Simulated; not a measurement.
# ZnSb2P4: from a guess to a relaxed structure

Aim: relax a trial structure of ZnSb2P4 and see where it ends.

Computed with an electronic-structure code (DFT PBE, scalar-relativistic, plane waves, PAW, unless a step's input says otherwise).

## Step 1: The starting structure

The structure is hexagonal, space group P6/mmm (No. 191). The conventional cell has a = 6.789 Å, b = 6.789 Å, c = 4.468 Å, α = 90.00°, β = 90.00°, γ = 120.00°. Zn (site symmetry 6/mmm) is surrounded by 2 P at 2.23 Å. Sb (site symmetry -6m2) is surrounded by 3 P at 1.96 Å. P (site symmetry mmm) is surrounded by 2 Sb at 1.96 Å. P (site symmetry 6/mmm) has 2 Zn at 2.23 Å in its first shell of neighbours.

Coordinates:

```xyz
7
Lattice="6.7888 0.0000 0.0000 -3.3944 5.8793 0.0000 0.0000 0.0000 4.4676" Properties=species:S:1:pos:R:3 pbc="T T T"
Zn    0.0000    0.0000    0.0000
Sb    0.0000    3.9195    2.2338
Sb    3.3944    1.9598    2.2338
P     3.3944    0.0000    2.2338
P    -1.6972    2.9396    2.2338
P     1.6972    2.9396    2.2338
P     0.0000    0.0000    2.2338
```

Recipe of the guess: random cell by space group and Wyckoff sites (P6/mmm, No. 191). Lengths come from tabulated atomic sizes and are only a guess.

## Step 2: The guess as it stands, on a coarse mesh

Input file input.yaml:

```yaml
crystal:
  lattice:
    - [6.78880245, 0.0, 0.0]
    - [-3.39440122, 5.87927538, 0.0]
    - [0.0, 0.0, 4.46757249]
  atoms:
    - { symbol: Zn, position: [0.0, 0.0, 0.0] }
    - { symbol: Sb, position: [0.33333333, 0.66666667, 0.5] }
    - { symbol: Sb, position: [0.66666667, 0.33333333, 0.5] }
    - { symbol: P, position: [0.5, 0.0, 0.5] }
    - { symbol: P, position: [0.0, 0.5, 0.5] }
    - { symbol: P, position: [0.5, 0.5, 0.5] }
    - { symbol: P, position: [0.0, 0.0, 0.5] }
basis:
  ecutwfc: 420
kpoints:
  mp_grid: { grid: [3, 3, 4] }
hamiltonian:
  xc: pbe
scf:
  occupations: { method: gaussian, width: 0.1 }
  lower_state_search: "off"
output:
  forces: true
  stress: true
  eigenvalues: true
```

The run is started by

```
$ dft run input.yaml --threads 1 --pin off --max-ram 2560MiB --backend cpu --events-out ev --progress --plain --runs-dir out
```

The log of the run, cut to the lines that bear on the results:

```text
[...]
SCF converged after 8 iterations
Free energy (F): -19288.284702 eV
[...]
E sigma→0 (E₀):  -19288.274577 eV
Entropy (-TS):   -0.020251 eV (-2.893 meV/atom)
Fermi energy:    6.661195 eV
[...]
--- Forces (eV/Å), atoms counted from 1 ---
  atom   1  Zn     0.00000000     0.00000000     0.00000000
  atom   2  Sb    -0.00000000     0.00000000     0.00000000
  atom   3  Sb     0.00000000    -0.00000000     0.00000000
  atom   4  P     -0.00000000     0.00000000     0.00000000
  atom   5  P     -0.00000000    -0.00000000     0.00000000
  atom   6  P      0.00000000     0.00000000     0.00000000
  atom   7  P      0.00000000    -0.00000000     0.00000000
[...]
--- Stress (GPa, compression-positive) ---
       69.482873      -0.000000       0.000000
       -0.000000      69.482873       0.000000
        0.000000       0.000000       0.988616
  P = ⅓ Tr σ = 46.6515 GPa (466.515 kbar)
--- Band table (eV; the first three rows and the last of 9) ---
[...]
```

Run time: 1.8 s. Hardware: 1 thread of AMD EPYC 9R45 (Zen 5), shared host; peak memory 0.49 GiB.

The probe gives pressure 46.7 GPa, largest force 0.00 eV/Å, gap on this mesh none (metal). A guess like this is first relaxed loosely on the coarse mesh.

## Step 3: Rough relaxation on the coarse mesh

Changes to input.yaml since step 2:

```diff
@@ -26 +26,6 @@
   eigenvalues: true
+relax:
+  adjacent_minimum: "off"
+  f_tol: 0.04
+  max_steps: 70
+  cell: { stress_tol: 0.4 }
```

The run is started by

```
$ dft run input.yaml --threads 1 --pin off --max-ram 2560MiB --backend cpu --events-out ev --progress --plain --runs-dir out
```

The log of the run:

```text
Warning: RAYON_NUM_THREADS=1 ignored (pool sized by the plan → 1); use --threads N
Engine: dft, x86_64-unknown-linux-gnu
Pseudopotentials: kind: paw
Pseudopotential: Zn, paw, valence charge 12, recommended cutoff 420 eV (normal), Zn.paw
Pseudopotential: Sb, paw, valence charge 15, recommended cutoff 420 eV (normal), Sb.paw
Pseudopotential: P, paw, valence charge 5, recommended cutoff 420 eV (normal), P.paw
Functional definition: PBE
  parameter kappa = 0.804
  parameter beta = 0.06672455060314922
  exchange = pbe_x(kappa = kappa, mu = beta*pi^2/3)
  correlation = pbe_c(beta = beta)
Crystal: 7 atoms, lattice volume = 178.315 Å³
Basis set: ecut = 420 eV, 3483 PW (Γ), exchange–correlation on 96×96×60 points (8 copies of the dense FFT grid, shifted against one another)
Bands: 38, of which v1, the nominal top of the filled ones, is band 31 counted from 1 (30 counted from 0)
Symmetry: 24 space group operations
Space group: P6/mmm (ITA 191), of the structure as read, at distance tolerance 5.6e-5 Å
k-points: 9 of 36
Non-local potential: Zn, projectors of the file, l = 0: 2, l = 1: 2, l = 2: 3, l = 3: 1
Non-local potential: Sb, projectors of the file, l = 0: 2, l = 1: 2, l = 2: 2, l = 3: 2
Non-local potential: P, projectors of the file, l = 0: 2, l = 1: 2, l = 2: 2
PAW form: soft (Blöchl's): semilocal exchange-correlation on the pseudo side does not see the compensation charge
PAW one-centre angular grid: Zn, 590 points (default); XC on 64 Gauss nodes
PAW one-centre angular grid: Sb, 590 points (default); XC on 64 Gauss nodes
PAW one-centre angular grid: P, 110 points (default); XC on 64 Gauss nodes
Initial density: superposition of atomic densities (neutral atoms: chi_scale 0, normalization atom), corrected by the library's trained network
Initial wavefunctions: pseudopotential atomic-orbital guess
Functional: x = pbe(κ = 0.804, μ = 0.2195149727645171), c = pbe(β = 0.06672455060314922)
SCF iter   1: F=—  HF=-19288.319473 eV  |F-HF|=—  |Δ(HF+E_count)|=         —  Δρ=6.34e-3  dr2=1.52e-1  ethr=1.77e-3  ⟨swp⟩=11.0  Hψ=1957  notcnv=0
preconditioner: auto → LDOS  [metal: Δε(μ)=0.093 eV  Ē_g=9.005 eV  σ=0.100 eV  W_gap=0.45  n_scr=32 (ndim 8)  ℏωp=18.0 eV  f_vac=0.063  D(μ)=3.11/eV (n_scr^D=20)  β→1.0]
SCF iter   2: F=—  HF=-19288.290211 eV  |F-HF|=—  |Δ(HF+E_count)|=   2.93e-2  Δρ=4.04e-3  dr2=2.08e-2  ethr=2.45e-4  ⟨swp⟩=2.1  Hψ=626  notcnv=0  defer=12
SCF iter   3: F=—  HF=-19288.298357 eV  |F-HF|=—  |Δ(HF+E_count)|=   8.15e-3  Δρ=4.22e-3  dr2=3.75e-2  ethr=3.36e-5  ⟨swp⟩=2.2  Hψ=552  notcnv=0  defer=12  recentre
SCF iter   4: F=—  HF=-19288.285260 eV  |F-HF|=—  |Δ(HF+E_count)|=   1.31e-2  Δρ=1.17e-3  dr2=2.69e-3  ethr=3.36e-5  ⟨swp⟩=2.0  Hψ=582  notcnv=0  defer=12
SCF iter   5: F=—  HF=-19288.284742 eV  |F-HF|=—  |Δ(HF+E_count)|=   5.18e-4  Δρ=3.46e-4  dr2=3.32e-4  ethr=4.33e-6  ⟨swp⟩=2.7  Hψ=498  notcnv=0  defer=12
SCF iter   6: F=—  HF=-19288.284677 eV  |F-HF|=—  |Δ(HF+E_count)|=   6.54e-5  Δρ=6.03e-5  dr2=1.43e-5  ethr=5.35e-7  ⟨swp⟩=2.6  Hψ=479  notcnv=0  defer=12
SCF iter   7: F=—  HF=-19288.284701 eV  |F-HF|=—  |Δ(HF+E_count)|=   2.46e-5  Δρ=1.63e-5  dr2=8.72e-7  ethr=2.31e-8  ⟨swp⟩=2.4  Hψ=541  notcnv=0  defer=12
SCF iter   8: F=-19288.284702 eV  HF=-19288.284702 eV  |F-HF|=4.12e-9  |Δ(HF+E_count)|=   7.51e-7  Δρ=3.67e-6  dr2=6.40e-8  ethr=1.61e-10  ⟨swp⟩=11.8  Hψ=2051  notcnv=0
SCF 1 converged in 8 iterations: F = -19288.284702 eV  dr2 = 6.40e-8
relax step   1: F+E_penalty+E_count = -19288.28470224 eV  Δ(F+E_penalty+E_count) = +0.000e0 eV  max|allowed force component| = 4.560e-17 eV/Å  Δτ_max = 0.0000 Å  P = +46.651 GPa  Ω = 178.315 Å³  (8 SCF iters, dr2 threshold 1.00e-7 eV, accepted)
Crystal: 7 atoms, lattice volume = 196.271 Å³
Basis set: ecut = 420 eV, 3813 PW (Γ), exchange–correlation on 96×96×60 points (8 copies of the dense FFT grid, shifted against one another)
Initial density: handed on by an earlier stage of this run
Initial wavefunctions: those handed on with the density
iter 1 solved again at ethr=3.32e-4 eV; its pass at ethr=3.10e-3 eV (dr2=2.06e-1 eV) is discarded
SCF iter   1: F=—  HF=-19294.357149 eV  |F-HF|=—  |Δ(HF+E_count)|=         —  Δρ=9.00e-3  dr2=2.07e-1  ethr=3.32e-4  ⟨swp⟩=1.2  Hψ=2163  notcnv=0
preconditioner: auto → LDOS  [metal: Δε(μ)=0.011 eV  Ē_g=8.442 eV  σ=0.100 eV  W_gap=0.06  n_scr=32 (ndim 8)  ℏωp=17.2 eV  f_vac=0.089  D(μ)=10.11/eV (n_scr^D=106)  β→1.0]
SCF iter   2: F=—  HF=-19294.300646 eV  |F-HF|=—  |Δ(HF+E_count)|=   5.65e-2  Δρ=4.15e-3  dr2=3.51e-2  ethr=3.32e-4  ⟨swp⟩=2.2  Hψ=596  notcnv=0
SCF iter   3: F=—  HF=-19294.306448 eV  |F-HF|=—  |Δ(HF+E_count)|=   5.80e-3  Δρ=3.84e-3  dr2=3.83e-2  ethr=5.65e-5  ⟨swp⟩=2.0  Hψ=594  notcnv=0  defer=7
SCF iter   4: F=—  HF=-19294.296586 eV  |F-HF|=—  |Δ(HF+E_count)|=   9.86e-3  Δρ=1.98e-3  dr2=9.60e-3  ethr=5.65e-5  ⟨swp⟩=2.0  Hψ=482  notcnv=0  defer=7
SCF iter   5: F=—  HF=-19294.294342 eV  |F-HF|=—  |Δ(HF+E_count)|=   2.24e-3  Δρ=8.29e-4  dr2=2.49e-3  ethr=1.55e-5  ⟨swp⟩=2.0  Hψ=459  notcnv=0  defer=2
SCF iter   6: F=—  HF=-19294.293917 eV  |F-HF|=—  |Δ(HF+E_count)|=   4.24e-4  Δρ=3.70e-4  dr2=5.51e-4  ethr=4.01e-6  ⟨swp⟩=2.0  Hψ=506  notcnv=0  defer=2
SCF iter   7: F=—  HF=-19294.293818 eV  |F-HF|=—  |Δ(HF+E_count)|=   9.92e-5  Δρ=8.47e-5  dr2=3.08e-5  ethr=8.89e-7  ⟨swp⟩=2.0  Hψ=449  notcnv=0  defer=2
SCF iter   8: F=—  HF=-19294.293812 eV  |F-HF|=—  |Δ(HF+E_count)|=   5.90e-6  Δρ=3.78e-5  dr2=5.44e-6  ethr=4.96e-8  ⟨swp⟩=2.3  Hψ=619  notcnv=0  defer=2
SCF iter   9: F=—  HF=-19294.293813 eV  |F-HF|=—  |Δ(HF+E_count)|=   9.95e-7  Δρ=1.33e-5  dr2=8.41e-7  ethr=8.77e-9  ⟨swp⟩=2.3  Hψ=497  notcnv=0  defer=2
SCF iter  10: F=-19294.293813 eV  HF=-19294.293813 eV  |F-HF|=1.42e-9  |Δ(HF+E_count)|=   9.58e-8  Δρ=2.28e-6  dr2=1.23e-8  ethr=1.13e-9  ⟨swp⟩=10.8  Hψ=1655  notcnv=0
SCF 2 converged in 10 iterations: F = -19294.293813 eV  dr2 = 1.23e-8
relax step   2: F+E_penalty+E_count = -19294.29381325 eV  Δ(F+E_penalty+E_count) = -6.009e0 eV  max|allowed force component| = 1.163e-16 eV/Å  Δτ_max = 0.0000 Å  P = +28.161 GPa  Ω = 196.271 Å³  energy of the carried Pulay correction = -6.346e-3 eV  (10 SCF iters, dr2 threshold 7.00e-7 eV, accepted)
Crystal: 7 atoms, lattice volume = 213.468 Å³
Basis set: ecut = 420 eV, 4203 PW (Γ), exchange–correlation on 96×96×60 points (8 copies of the dense FFT grid, shifted against one another)
iter 1 solved again at ethr=4.96e-4 eV; its pass at ethr=3.10e-3 eV (dr2=3.08e-1 eV) is discarded
SCF iter   1: F=—  HF=-19298.532986 eV  |F-HF|=—  |Δ(HF+E_count)|=         —  Δρ=8.72e-3  dr2=3.14e-1  ethr=4.96e-4  ⟨swp⟩=1.2  Hψ=2153  notcnv=0
preconditioner: auto → LDOS  [insulator: Δε(μ)=0.142 eV  Ē_g=8.141 eV  σ=0.100 eV  W_gap=0.52  n_scr=44 (ndim 8)  ℏωp=16.5 eV  f_vac=0.100  D(μ)=3.92/eV (n_scr^D=26)  ε∞_Penn≈5.1  β→1.0]
SCF iter   2: F=—  HF=-19298.471042 eV  |F-HF|=—  |Δ(HF+E_count)|=   6.19e-2  Δρ=4.09e-3  dr2=7.53e-2  ethr=4.96e-4  ⟨swp⟩=3.0  Hψ=630  notcnv=0
SCF iter   3: F=—  HF=-19298.452919 eV  |F-HF|=—  |Δ(HF+E_count)|=   1.81e-2  Δρ=8.67e-4  dr2=1.73e-3  ethr=1.21e-4  ⟨swp⟩=2.2  Hψ=632  notcnv=0
SCF iter   4: F=—  HF=-19298.452886 eV  |F-HF|=—  |Δ(HF+E_count)|=   3.35e-5  Δρ=6.67e-4  dr2=5.31e-4  ethr=2.79e-6  ⟨swp⟩=3.2  Hψ=626  notcnv=0
SCF iter   5: F=—  HF=-19298.452661 eV  |F-HF|=—  |Δ(HF+E_count)|=   2.25e-4  Δρ=9.11e-5  dr2=3.57e-5  ethr=8.56e-7  ⟨swp⟩=2.4  Hψ=452  notcnv=0
SCF iter   6: F=—  HF=-19298.452671 eV  |F-HF|=—  |Δ(HF+E_count)|=   9.34e-6  Δρ=3.49e-5  dr2=4.96e-6  ethr=5.75e-8  ⟨swp⟩=2.3  Hψ=459  notcnv=0
SCF iter   7: F=-19298.452672 eV  HF=-19298.452672 eV  |F-HF|=4.14e-8  |Δ(HF+E_count)|=   1.71e-6  Δρ=6.39e-6  dr2=1.28e-7  ethr=1.13e-9  ⟨swp⟩=11.2  Hψ=1750  notcnv=0
SCF 3 converged in 7 iterations: F = -19298.452672 eV  dr2 = 1.28e-7
relax step   3: F+E_penalty+E_count = -19298.45267222 eV  Δ(F+E_penalty+E_count) = -4.159e0 eV  max|allowed force component| = 3.701e-16 eV/Å  Δτ_max = 0.0000 Å  P = +18.037 GPa  Ω = 213.468 Å³  energy of the carried Pulay correction = -1.190e-2 eV  (7 SCF iters, dr2 threshold 7.00e-7 eV, accepted)
[... from here on, the SCF cycles and remarks between the steps are left out ...]
relax step   4: F+E_penalty+E_count = -19300.97682342 eV  Δ(F+E_penalty+E_count) = -2.524e0 eV  max|allowed force component| = 2.723e-16 eV/Å  Δτ_max = 0.0000 Å  P = +8.705 GPa  Ω = 232.117 Å³  energy of the carried Pulay correction = -1.740e-2 eV  (7 SCF iters, dr2 threshold 7.00e-7 eV, accepted)
relax step   5: F+E_penalty+E_count = -19302.05619159 eV  Δ(F+E_penalty+E_count) = -1.079e0 eV  max|allowed force component| = 3.833e-16 eV/Å  Δτ_max = 0.0000 Å  P = +2.235 GPa  Ω = 249.922 Å³  energy of the carried Pulay correction = -2.223e-2 eV  (7 SCF iters, dr2 threshold 7.00e-7 eV, accepted)
relax step   6: F+E_penalty+E_count = -19302.24135128 eV  Δ(F+E_penalty+E_count) = -1.852e-1 eV  max|allowed force component| = 1.850e-16 eV/Å  Δτ_max = 0.0000 Å  P = +0.301 GPa  Ω = 253.224 Å³  energy of the carried Pulay correction = -2.313e-2 eV  (8 SCF iters, dr2 threshold 7.00e-7 eV, accepted)
relax step   7: F+E_penalty+E_count = -19302.24433656 eV  Δ(F+E_penalty+E_count) = -2.985e-3 eV  max|allowed force component| = 7.401e-17 eV/Å  Δτ_max = 0.0000 Å  P = +0.363 GPa  Ω = 250.085 Å³  energy of the carried Pulay correction = -2.236e-2 eV  (7 SCF iters, dr2 threshold 7.00e-7 eV, accepted)
relax step   8: F+E_penalty+E_count = -19302.25318364 eV  Δ(F+E_penalty+E_count) = -8.847e-3 eV  max|allowed force component| = 2.961e-16 eV/Å  Δτ_max = 0.0000 Å  P = -0.028 GPa  Ω = 252.972 Å³  energy of the carried Pulay correction = -2.308e-2 eV  (6 SCF iters, dr2 threshold 7.00e-7 eV, accepted)
relax step   9: F+E_penalty+E_count = -19302.66497421 eV  Δ(F+E_penalty+E_count) = -4.118e-1 eV  max|allowed force component| = 3.172e-17 eV/Å  Δτ_max = 0.0000 Å  P = +2.122 GPa  Ω = 252.972 Å³  stress off target by 3.02e0 GPa  SCF on the basis re-selected at this cell (its energy is not comparable with the rows above)  (10 SCF iters)
relax step  10: F+E_penalty+E_count = -19302.77082660 eV  Δ(F+E_penalty+E_count) = -1.059e-1 eV  max|allowed force component| = 1.110e-16 eV/Å  Δτ_max = 0.0000 Å  P = +0.602 GPa  Ω = 262.443 Å³  energy of the carried Pulay correction = -1.624e-3 eV  (7 SCF iters, dr2 threshold 7.00e-7 eV, accepted)
relax step  11: F+E_penalty+E_count = -19302.78067719 eV  Δ(F+E_penalty+E_count) = -9.851e-3 eV  max|allowed force component| = 2.591e-16 eV/Å  Δτ_max = 0.0000 Å  P = -0.081 GPa  Ω = 267.535 Å³  energy of the carried Pulay correction = -2.721e-3 eV  (6 SCF iters, dr2 threshold 7.00e-7 eV, accepted)
iter 1 solved again at ethr=4.03e-7 eV; its pass at ethr=3.10e-3 eV (dr2=2.50e-4 eV) is discarded
SCF iter   1: F=—  HF=-19302.775996 eV  |F-HF|=—  |Δ(HF+E_count)|=         —  Δρ=1.95e-4  dr2=4.20e-6  ethr=4.03e-7  ⟨swp⟩=4.1  Hψ=2621  notcnv=0
preconditioner: auto → LDOS  [metal: Δε(μ)=0.038 eV  Ē_g=7.306 eV  σ=0.100 eV  W_gap=0.21  n_scr=44 (ndim 8)  ℏωp=14.7 eV  f_vac=0.113  D(μ)=6.02/eV (n_scr^D=32)  β→1.0]
SCF iter   2: F=—  HF=-19302.783037 eV  |F-HF|=—  |Δ(HF+E_count)|=   7.04e-3  Δρ=4.18e-5  dr2=3.77e-6  ethr=6.77e-9  ⟨swp⟩=2.6  Hψ=647  notcnv=0
SCF iter   3: F=—  HF=-19302.783025 eV  |F-HF|=—  |Δ(HF+E_count)|=   1.24e-5  Δρ=3.26e-5  dr2=1.45e-6  ethr=6.08e-9  ⟨swp⟩=2.0  Hψ=488  notcnv=0
SCF iter   4: F=—  HF=-19302.783035 eV  |F-HF|=—  |Δ(HF+E_count)|=   1.02e-5  Δρ=6.35e-6  dr2=9.25e-8  ethr=2.34e-9  ⟨swp⟩=2.0  Hψ=454  notcnv=0
SCF iter   5: F=—  HF=-19302.783036 eV  |F-HF|=—  |Δ(HF+E_count)|=   1.11e-6  Δρ=2.21e-6  dr2=2.22e-8  ethr=1.49e-10  ⟨swp⟩=2.1  Hψ=546  notcnv=0
SCF iter   6: F=-19302.783036 eV  HF=-19302.783036 eV  |F-HF|=1.65e-9  |Δ(HF+E_count)|=   8.14e-8  Δρ=7.62e-7  dr2=2.86e-9  ethr=7.23e-12  ⟨swp⟩=5.7  Hψ=1835  notcnv=0
SCF 12 converged in 6 iterations: F = -19302.783036 eV  dr2 = 2.86e-9
relax step  12: F+E_penalty+E_count = -19302.78303595 eV  Δ(F+E_penalty+E_count) = -2.359e-3 eV  max|allowed force component| = 2.220e-16 eV/Å  Δτ_max = 0.0000 Å  P = -0.090 GPa  Ω = 267.535 Å³  stress off target by 1.27e-1 GPa  SCF on the basis re-selected at this cell (its energy is not comparable with the rows above)  (6 SCF iters)
basis re-selected at this cell: Δ(F+E_penalty+E_count) = -2.359e-3 eV, ΔP = -0.009 GPa vs the last step (what re-selecting the basis moved, of the pressure what is left beyond the Pulay correction that the steps carried, after the strain that the cell walked since its last selection, with what the two solves' SCF thresholds leave and, on support functions, any second-order correction that the steps lacked; it is no measure of the basis error at this ecutwfc). This SCF's stress stands 1.27e-1 GPa from its target on what of the cell is left free (relax.cell.stress_tol is 4.00e-1 GPa) and its largest allowed force component is 2.22e-16 eV/Å (relax.f_tol is 4.00e-2 eV/Å): within both
SCF converged after 6 iterations
Free energy (F): -19302.783036 eV
Harris-Foulkes:  -19302.783036 eV  (|F-HF|=1.65e-9)
Internal energy: -19302.752939 eV  (E = F + TS)
E sigma→0 (E₀):  -19302.767987 eV
Entropy (-TS):   -0.030097 eV (-4.300 meV/atom)
Fermi energy:    2.269560 eV
--- Per-component energies (eV) ---
  E_band       = -665.275506
  E_kinetic    = 810.313204
  E_local      = -7384.971360  (includes V_loc(G=0)·N_el)
  E_nonlocal   = 1472.153199
  E_hartree    = 3160.206625
  E_xc         = -648.908909
  E_vxc        = -472.126761  (∫ρ·V_xc dr)
  E_paw        = -13253.106168  (= ΣΔE_a)
  E_vpaw       = -1411.056527  (= ΣTr[D̂ρ^β])
  E_aug_tail   = -0.000349  (compensation charges beyond the density's cutoff)
  E_ewald      = -3458.439180
  E_smearing   = -0.030097  (= −TS)
  E_closure    = 0.000000  (closes the sum)
  Σ components = -19302.783036   (vs F -19302.783036, Δ=0.00e0)
--- Forces (eV/Å), atoms counted from 1 ---
  atom   1  Zn    -0.00000000     0.00000000     0.00000000
  atom   2  Sb     0.00000000     0.00000000     0.00000000
  atom   3  Sb     0.00000000    -0.00000000     0.00000000
  atom   4  P      0.00000000    -0.00000000     0.00000000
  atom   5  P     -0.00000000     0.00000000     0.00000000
  atom   6  P      0.00000000     0.00000000     0.00000000
  atom   7  P      0.00000000    -0.00000000     0.00000000
  max |Σ_I F_I| component: 3.70e-17 eV/Å
--- Stress (GPa, compression-positive) ---
       -0.127466       0.000000       0.000000
        0.000000      -0.127466       0.000000
        0.000000       0.000000      -0.014616
  P = ⅓ Tr σ = -0.0898 GPa (-0.898 kbar)
--- Band table (eV; the first three rows and the last of 9) ---
  k-point 0: bands = ["-26.9157", "-26.9157", "-26.9136", "-26.9136", "-26.8761", "-26.8745", "-26.8532", "-26.8532", "-26.8530", "-26.8530", "-9.6137", "-8.4664", "-7.8302", "-7.4591", "-7.4591", "-5.0874", "-5.0874", "-4.8844", "-4.8844", "-4.3555", "-2.4349", "-2.2185", "-2.2185", "-0.1236", "0.6689", "0.6689", "0.8562", "2.2086", "2.2086", "2.2857", "2.5027", "2.5027", "2.7764", "3.6897", "3.6897", "3.8311", "5.5636", "6.0299"]
  k-point 1: bands = ["-26.9157", "-26.9157", "-26.9136", "-26.9136", "-26.8740", "-26.8724", "-26.8537", "-26.8537", "-26.8535", "-26.8535", "-9.5107", "-7.9949", "-7.7086", "-7.3809", "-7.3809", "-5.1340", "-5.1340", "-4.8917", "-4.8829", "-4.8829", "-2.3091", "-2.1308", "-2.1308", "-1.4843", "-0.1672", "1.0090", "1.0090", "1.5069", "1.7398", "1.7398", "2.3735", "2.4474", "2.4474", "3.8323", "3.8323", "5.1465", "5.9404", "6.4700"]
  k-point 2: bands = ["-26.9156", "-26.9156", "-26.9135", "-26.9135", "-26.8719", "-26.8703", "-26.8542", "-26.8542", "-26.8540", "-26.8540", "-9.4011", "-7.5771", "-7.2987", "-7.2987", "-7.0654", "-6.0169", "-5.1785", "-5.1785", "-4.8813", "-4.8813", "-2.1610", "-2.1388", "-2.0395", "-2.0395", "-0.9349", "0.6263", "1.1414", "1.1414", "1.3986", "1.3986", "2.4666", "2.8732", "2.8732", "3.9879", "3.9879", "4.4858", "5.1069", "5.1069"]
  k-point 8: bands = ["-26.9158", "-26.9146", "-26.9146", "-26.9134", "-26.8710", "-26.8710", "-26.8542", "-26.8541", "-26.8541", "-26.8540", "-8.9042", "-8.9042", "-7.3225", "-7.0510", "-6.0168", "-5.1830", "-5.1830", "-5.0965", "-5.0965", "-4.8813", "-4.8813", "-2.1180", "-1.9065", "-0.5107", "-0.5107", "0.9673", "0.9673", "1.0807", "1.1447", "2.1019", "2.1019", "2.8387", "2.8387", "2.9191", "2.9191", "5.4620", "5.4620", "5.7673"]
--- Relaxed structure (10 steps of the walk, 10 accepted, 2 SCFs on fresh bases) ---
  F+E_penalty+E_count = -19302.78303595 eV   max|allowed force component| = 2.220e-16 eV/Å   (the final SCF, on the basis selected at the relaxed cell)
  cell:  # Å, volume = 267.5345 Å³
    - [8.548501116201711, -3.6350147860086284e-9, 0.0]
    - [-4.2742505549528405, 7.403219132727819, 0.0]
    - [0.0, 0.0, 4.227360535079681]
  atoms:
    - { symbol: Zn, position: [-1.5543439696797346e-34, 6.688080943988261e-35, 0.0] }
    - { symbol: Sb, position: [0.33333333333333337, 0.6666666666666666, 0.5] }
    - { symbol: Sb, position: [0.6666666666666666, 0.3333333333333333, 0.5] }
    - { symbol: P, position: [0.5, 0.0, 0.5] }
    - { symbol: P, position: [0.0, 0.5, 0.5] }
    - { symbol: P, position: [0.5, 0.49999999999999994, 0.5] }
    - { symbol: P, position: [-3.97273024221266e-35, 7.370538189630773e-35, 0.5] }
```

Wall time 22 s (1 thread of AMD EPYC 9R45 (Zen 5), shared host); peak memory 0.6 GiB.

Step by step:

```
step  energy from step 1 (eV/cell)  largest force component (eV/Å)  pressure (GPa)  volume (Å³)
   1                        0.0000                          0.0000           46.65       178.32
   2                       -6.0091                          0.0000           28.16       196.27
   3                      -10.1680                          0.0000           18.04       213.47
   4                      -12.6921                          0.0000            8.70       232.12
   5                      -13.7715                          0.0000            2.23       249.92
   6                      -13.9566                          0.0000            0.30       253.22
   7                      -13.9596                          0.0000            0.36       250.08
   8                      -13.9685                          0.0000           -0.03       252.97
   9                      -14.3803                          0.0000            2.12       252.97
  10                      -14.4861                          0.0000            0.60       262.44
  11                      -14.4960                          0.0000           -0.08       267.53
  12                      -14.4983                          0.0000           -0.09       267.53
```

Step 1 is the start. Steps 9, 12 each repeat the geometry before them on a plane-wave basis chosen anew, so the energy can jump there without any move.

|  | before | after | change |
| --- | --- | --- | --- |
| a (Å) | 6.789 | 8.549 | +25.9 % |
| b (Å) | 6.789 | 8.549 | +25.9 % |
| c (Å) | 4.468 | 4.227 | -5.4 % |
| volume (Å³/atom) | 25.47 | 38.22 | +50.0 % |
| shortest distance (Å) | 1.960 | 2.114 | +7.9 % |
| space group (0.01 Å) | P6/mmm | P6/mmm | same |


The run keeps the 24 symmetry operations of the start, so it could not have lowered the symmetry.

(Part 1 of 2 ends here.)
